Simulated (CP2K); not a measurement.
# CH3ClFInO (SMILES C[O][In]([F])[Cl]): PM6

What is the energy change on altering one bond length of CH3ClFInO at PM6? 

The results are computed with CP2K 2026.2.

3 further runs of the same task are left out: 1 for a known fault of the program, 2 set aside as unsound or not needed.

## 1. The system as given

CH3ClFInO: 8 atoms, total charge 0, spin state singlet. SMILES: `C[O][In]([F])[Cl]`. The shape comes from GFN2-xTB, which is rough for such elements, and wasn't checked as a minimum. This is one conformer, not always the lowest.

Bond lengths: C1–O2 1.404 Å, O2–In3 2.012 Å, In3–F4 1.997 Å, In3–Cl5 2.296 Å, C1–H6 1.095 Å, C1–H7 1.095 Å, C1–H8 1.096 Å. Angles: C1–O2–In3 119.6°, O2–In3–F4 106.3°, O2–In3–Cl5 130.0°, F4–In3–Cl5 123.6°, O2–C1–H6 105.8°, O2–C1–H7 111.4°, O2–C1–H8 112.7°, H6–C1–H7 109.5°, H6–C1–H8 108.2°, H7–C1–H8 109.1°.

## 2. Energy and forces at PM6

Contents of molecule.xyz:

```xyz
8

C     -0.533860    -0.396360     1.190340
O      0.157040     0.690220     0.630770
In     0.651620     0.654010    -1.319210
F      0.241630    -1.189640    -1.966650
Cl     1.608480     2.277440    -2.630480
H     -0.317100    -0.367920     2.263210
H     -1.613850    -0.305510     1.033800
H     -0.193940    -1.362250     0.798220
```

Contents of qs.inp:

```
&GLOBAL
  PROJECT_NAME qs
  RUN_TYPE ENERGY_FORCE
  PRINT_LEVEL MEDIUM
&END GLOBAL

&FORCE_EVAL
  METHOD QS
  &DFT
    CHARGE 0
    MULTIPLICITY 1
    &QS
      METHOD PM6
      EPS_DEFAULT 1.0E-10
      &SE
        &COULOMB
          CUTOFF [angstrom] 50
          RC_RANGE [angstrom] 0
        &END COULOMB
        &EXCHANGE
          CUTOFF [angstrom] 50
          RC_RANGE [angstrom] 0
        &END EXCHANGE
      &END SE
    &END QS
    &POISSON
      PERIODIC NONE
      POISSON_SOLVER ANALYTIC
    &END POISSON
    &SCF
      SCF_GUESS ATOMIC
      EPS_SCF 1.0E-07
      MAX_SCF 80
      ADDED_MOS 4
      &DIAGONALIZATION
        ALGORITHM STANDARD
      &END DIAGONALIZATION
      &MIXING
        METHOD DIRECT_P_MIXING
        ALPHA 0.4
      &END MIXING
    &END SCF
    &PRINT
      &MOMENTS
        PERIODIC F
        REFERENCE COM
        MAX_MOMENT 1
      &END MOMENTS
      &MO ON
        ENERGIES T
        OCCUPATION_NUMBERS T
        NDIGITS 6
        &EACH
          QS_SCF 0
        &END EACH
        ADD_LAST NUMERIC
      &END MO
      &HIRSHFELD OFF
      &END HIRSHFELD
    &END PRINT
  &END DFT
  &SUBSYS
    # vacuum box
    &CELL
      ABC [angstrom] 19.2 19.6 20.9
      PERIODIC NONE
    &END CELL
    &TOPOLOGY
      COORD_FILE_NAME molecule.xyz
      COORD_FILE_FORMAT XYZ
      &CENTER_COORDINATES
      &END CENTER_COORDINATES
    &END TOPOLOGY
  &END SUBSYS
  # extra output
  &PRINT
    &FORCES ON
    &END FORCES
  &END PRINT
&END FORCE_EVAL
```

Run with:

```sh
$ OMP_NUM_THREADS=1 cp2k.psmp qs.inp > qs.out
```

Output, cut to the lines that bear on the results:

```text
CP2K| version string:                                       CP2K version 2026.2
[...]
 GLOBAL| Method name                                                        CP2K
[...]
 GLOBAL| Run type                                                   ENERGY_FORCE
[...]
                             - Atoms:                                          8
[...]
                             - Spherical basis functions:                     28
[...]
 Number of electrons:                                                         30
[...]
     1 P_Mix/Diag. 0.40E+00    0.0     0.80030447       -40.6269063471 -4.06E+01
[...]
    25 DIIS/Diag.  0.28E-07    0.0     0.00000003       -45.4342015530 -4.97E-14
  *** SCF run converged in    25 steps ***
  Core-core repulsion energy [eV]:                           1729.71832709574505
  Core Hamiltonian energy [eV]:                             -2051.08833881102373
  Two-electron integral energy [eV]:                        -1829.91497392057545
  Electronic energy [eV]:                                   -2966.04582577131123
  Total energy [eV]:                                        -1236.32749867556618
  Atomic reference energy [eV]:                              1231.10576079941302
  Heat of formation [kcal/mol]:                              -120.41614559921888
[...]
 SE_DIPOLE| Moment [Debye]          0.52138128       0.02583571      -0.58714675
 SE_DIPOLE| Derivative [a.u.]       0.00000000       0.00000000       0.00000000
 ENERGY| Total FORCE_EVAL ( QS ) energy [hartree]            -45.434201553027073
 FORCES| Atomic forces [hartree/bohr]
 FORCES|   Atom     x               y               z               |f|
 FORCES|      1 -4.52064625E-03 -1.42468451E-02 -1.36517317E-03   1.50090818E-02
 FORCES|      2 -7.42734944E-04  1.45107272E-02  2.24646477E-02   2.67539391E-02
 FORCES|      3 -6.63090235E-03 -3.36972729E-02 -1.60795585E-02   3.79213300E-02
 FORCES|      4  4.44729370E-03  1.69573417E-02  1.26989746E-03   1.75767601E-02
 FORCES|      5  4.96276885E-03  9.59928449E-03 -6.48441080E-03   1.26024966E-02
 FORCES|      6  2.00364702E-03  3.74827290E-03  2.77782695E-03   5.07744756E-03
 FORCES|      7 -4.49278108E-04  3.22662598E-03 -1.85491164E-03   3.74882158E-03
 FORCES|      8  9.29852085E-04 -9.81341959E-05 -7.28318014E-04   1.18520140E-03
 FORCES| Sum    -4.47558657E-16 -1.66533454E-16  9.15933995E-16
 FORCES| Total atomic force                                       1.03294590E-15
[...]
```

Run time: 0.49 s. Hardware: 1 thread of Arm Neoverse N1, shared host; peak memory 0.14 GiB.

## 3. The distorted shape

Contents of molecule.xyz:

```xyz
8

C     -0.155882    -0.428156     1.245126
O      0.535018     0.658424     0.685556
In     1.029598     0.622214    -1.264424
F      0.619608    -1.221436    -1.911864
Cl     1.986458     2.245644    -2.575694
H      0.060878    -0.399716     2.317996
H     -1.613850    -0.305510     1.033800
H      0.184038    -1.394046     0.853006
```

Contents of run.inp:

```
&GLOBAL
  PROJECT run
  RUN_TYPE ENERGY_FORCE
  PRINT_LEVEL MEDIUM
&END GLOBAL
&FORCE_EVAL
  METHOD QUICKSTEP
  &DFT
    &QS
      METHOD PM6
      EPS_DEFAULT 1.0E-10
      &SE
        &COULOMB
          CUTOFF [angstrom] 50
          RC_RANGE [angstrom] 0
        &END COULOMB
        &EXCHANGE
          CUTOFF [angstrom] 50
          RC_RANGE [angstrom] 0
        &END EXCHANGE
      &END SE
    &END QS
    &POISSON
      PERIODIC NONE
      POISSON_SOLVER ANALYTIC
    &END POISSON
    &SCF
      SCF_GUESS ATOMIC
      EPS_SCF 1.0E-07
      MAX_SCF 80
      ADDED_MOS 4
      &DIAGONALIZATION
        ALGORITHM STANDARD
      &END DIAGONALIZATION
      &MIXING
        METHOD DIRECT_P_MIXING
        ALPHA 0.4
      &END MIXING
    &END SCF
    &PRINT
      &MOMENTS
        PERIODIC F
        REFERENCE COM
        MAX_MOMENT 1
      &END MOMENTS
      &MO ON
        ENERGIES T
        OCCUPATION_NUMBERS T
        NDIGITS 6
        &EACH
          QS_SCF 0
        &END EACH
        ADD_LAST NUMERIC
      &END MO
      &HIRSHFELD OFF
      &END HIRSHFELD
    &END PRINT
  &END DFT
  ! atoms, cell and kinds
  &SUBSYS
    &CELL
      ABC 19.6 19.6 20.9
      PERIODIC NONE
    &END CELL
    &TOPOLOGY
      COORD_FILE_NAME molecule.xyz
      COORD_FILE_FORMAT XYZ
      &CENTER_COORDINATES
      &END CENTER_COORDINATES
    &END TOPOLOGY
  &END SUBSYS
  &PRINT
    &FORCES ON
    &END FORCES
  &END PRINT
&END FORCE_EVAL
```

Run with:

```sh
$ OMP_NUM_THREADS=1 cp2k.psmp run.inp > run.out
```

Output, cut to the lines that bear on the results:

```text
CP2K| version string:                                       CP2K version 2026.2
[...]
 GLOBAL| Method name                                                        CP2K
[...]
 GLOBAL| Run type                                                   ENERGY_FORCE
[...]
                             - Atoms:                                          8
[...]
                             - Spherical basis functions:                     28
[...]
 Number of electrons:                                                         30
[...]
     1 P_Mix/Diag. 0.40E+00    0.0     0.81161816       -40.7564889400 -4.08E+01
[...]
    25 DIIS/Diag.  0.29E-07    0.0     0.00000003       -45.3863633448 -6.39E-14
  *** SCF run converged in    25 steps ***
  Core-core repulsion energy [eV]:                           1712.05020158749016
  Core Hamiltonian energy [eV]:                             -2047.36178430459540
  Two-electron integral energy [eV]:                        -1799.42834422425631
  Electronic energy [eV]:                                   -2947.07595641672333
  Total energy [eV]:                                        -1235.02575482923339
  Atomic reference energy [eV]:                              1231.10576079941302
  Heat of formation [kcal/mol]:                               -90.39721698758576
[...]
 ENERGY| Total FORCE_EVAL ( QS ) energy [hartree]            -45.386363344827366
 FORCES| Atomic forces [hartree/bohr]
 FORCES|   Atom     x               y               z               |f|
 FORCES|      1 -8.27448837E-02 -2.17452344E-03 -1.56073825E-02   8.42320291E-02
 FORCES|      2 -1.37429083E-02  5.49181100E-03  2.68379851E-02   3.06480825E-02
 FORCES|      3 -6.87051673E-03 -3.39739384E-02 -1.59470298E-02   3.81541643E-02
 FORCES|      4  4.44387112E-03  1.69721730E-02  1.08276860E-03   1.75776857E-02
 FORCES|      5  5.00953569E-03  9.66292703E-03 -6.58883085E-03   1.27232189E-02
 FORCES|      6 -5.61085336E-03  5.19483882E-03 -1.87120409E-03   7.87206648E-03
 FORCES|      7  1.06727408E-01 -5.28764812E-03  1.33772817E-02   1.07692388E-01
 FORCES|      8 -7.21165236E-03  4.11436018E-03 -1.28358810E-03   8.40139797E-03
 FORCES| Sum     3.85108612E-16  1.87350135E-16  1.26287869E-15
 FORCES| Total atomic force                                       1.33351839E-15
[...]
```

Run time: 0.47 s. Hardware: 1 thread of Arm Neoverse N1, shared host; peak memory 0.14 GiB.

## 4. Outcome

At PM6:

```
                                                         quantity            value
                                        first shape: total energy     -45.43420 Eh
                                       first shape: dipole moment           0.79 D
                                         first shape: HOMO energy        -10.80 eV
                                         first shape: LUMO energy         -1.90 eV
                                       first shape: HOMO–LUMO gap          8.89 eV
           first shape: heat of formation at this unrelaxed shape  -120.4 kcal/mol
                            first shape: largest force on an atom       1.950 eV/Å
                                    distorted shape: total energy     -45.38636 Eh
                                   distorted shape: dipole moment           0.92 D
                                     distorted shape: HOMO energy        -10.26 eV
                                     distorted shape: LUMO energy         -1.88 eV
                                   distorted shape: HOMO–LUMO gap          8.38 eV
       distorted shape: heat of formation at this unrelaxed shape   -90.4 kcal/mol
                        distorted shape: largest force on an atom       5.538 eV/Å
energy change with the C1–H7 bond stretched from 1.095 to 1.478 Å         1.302 eV
```

What this shows: With the C1–H7 bond stretched from 1.095 to 1.478 Å the energy rises by 1.30 eV (30 kcal/mol). The first shape isn't relaxed at this level, so the change isn't measured from a minimum. The largest force (first shape) is 1.95 eV/Å: the shape isn't a stationary point for this species at this level.
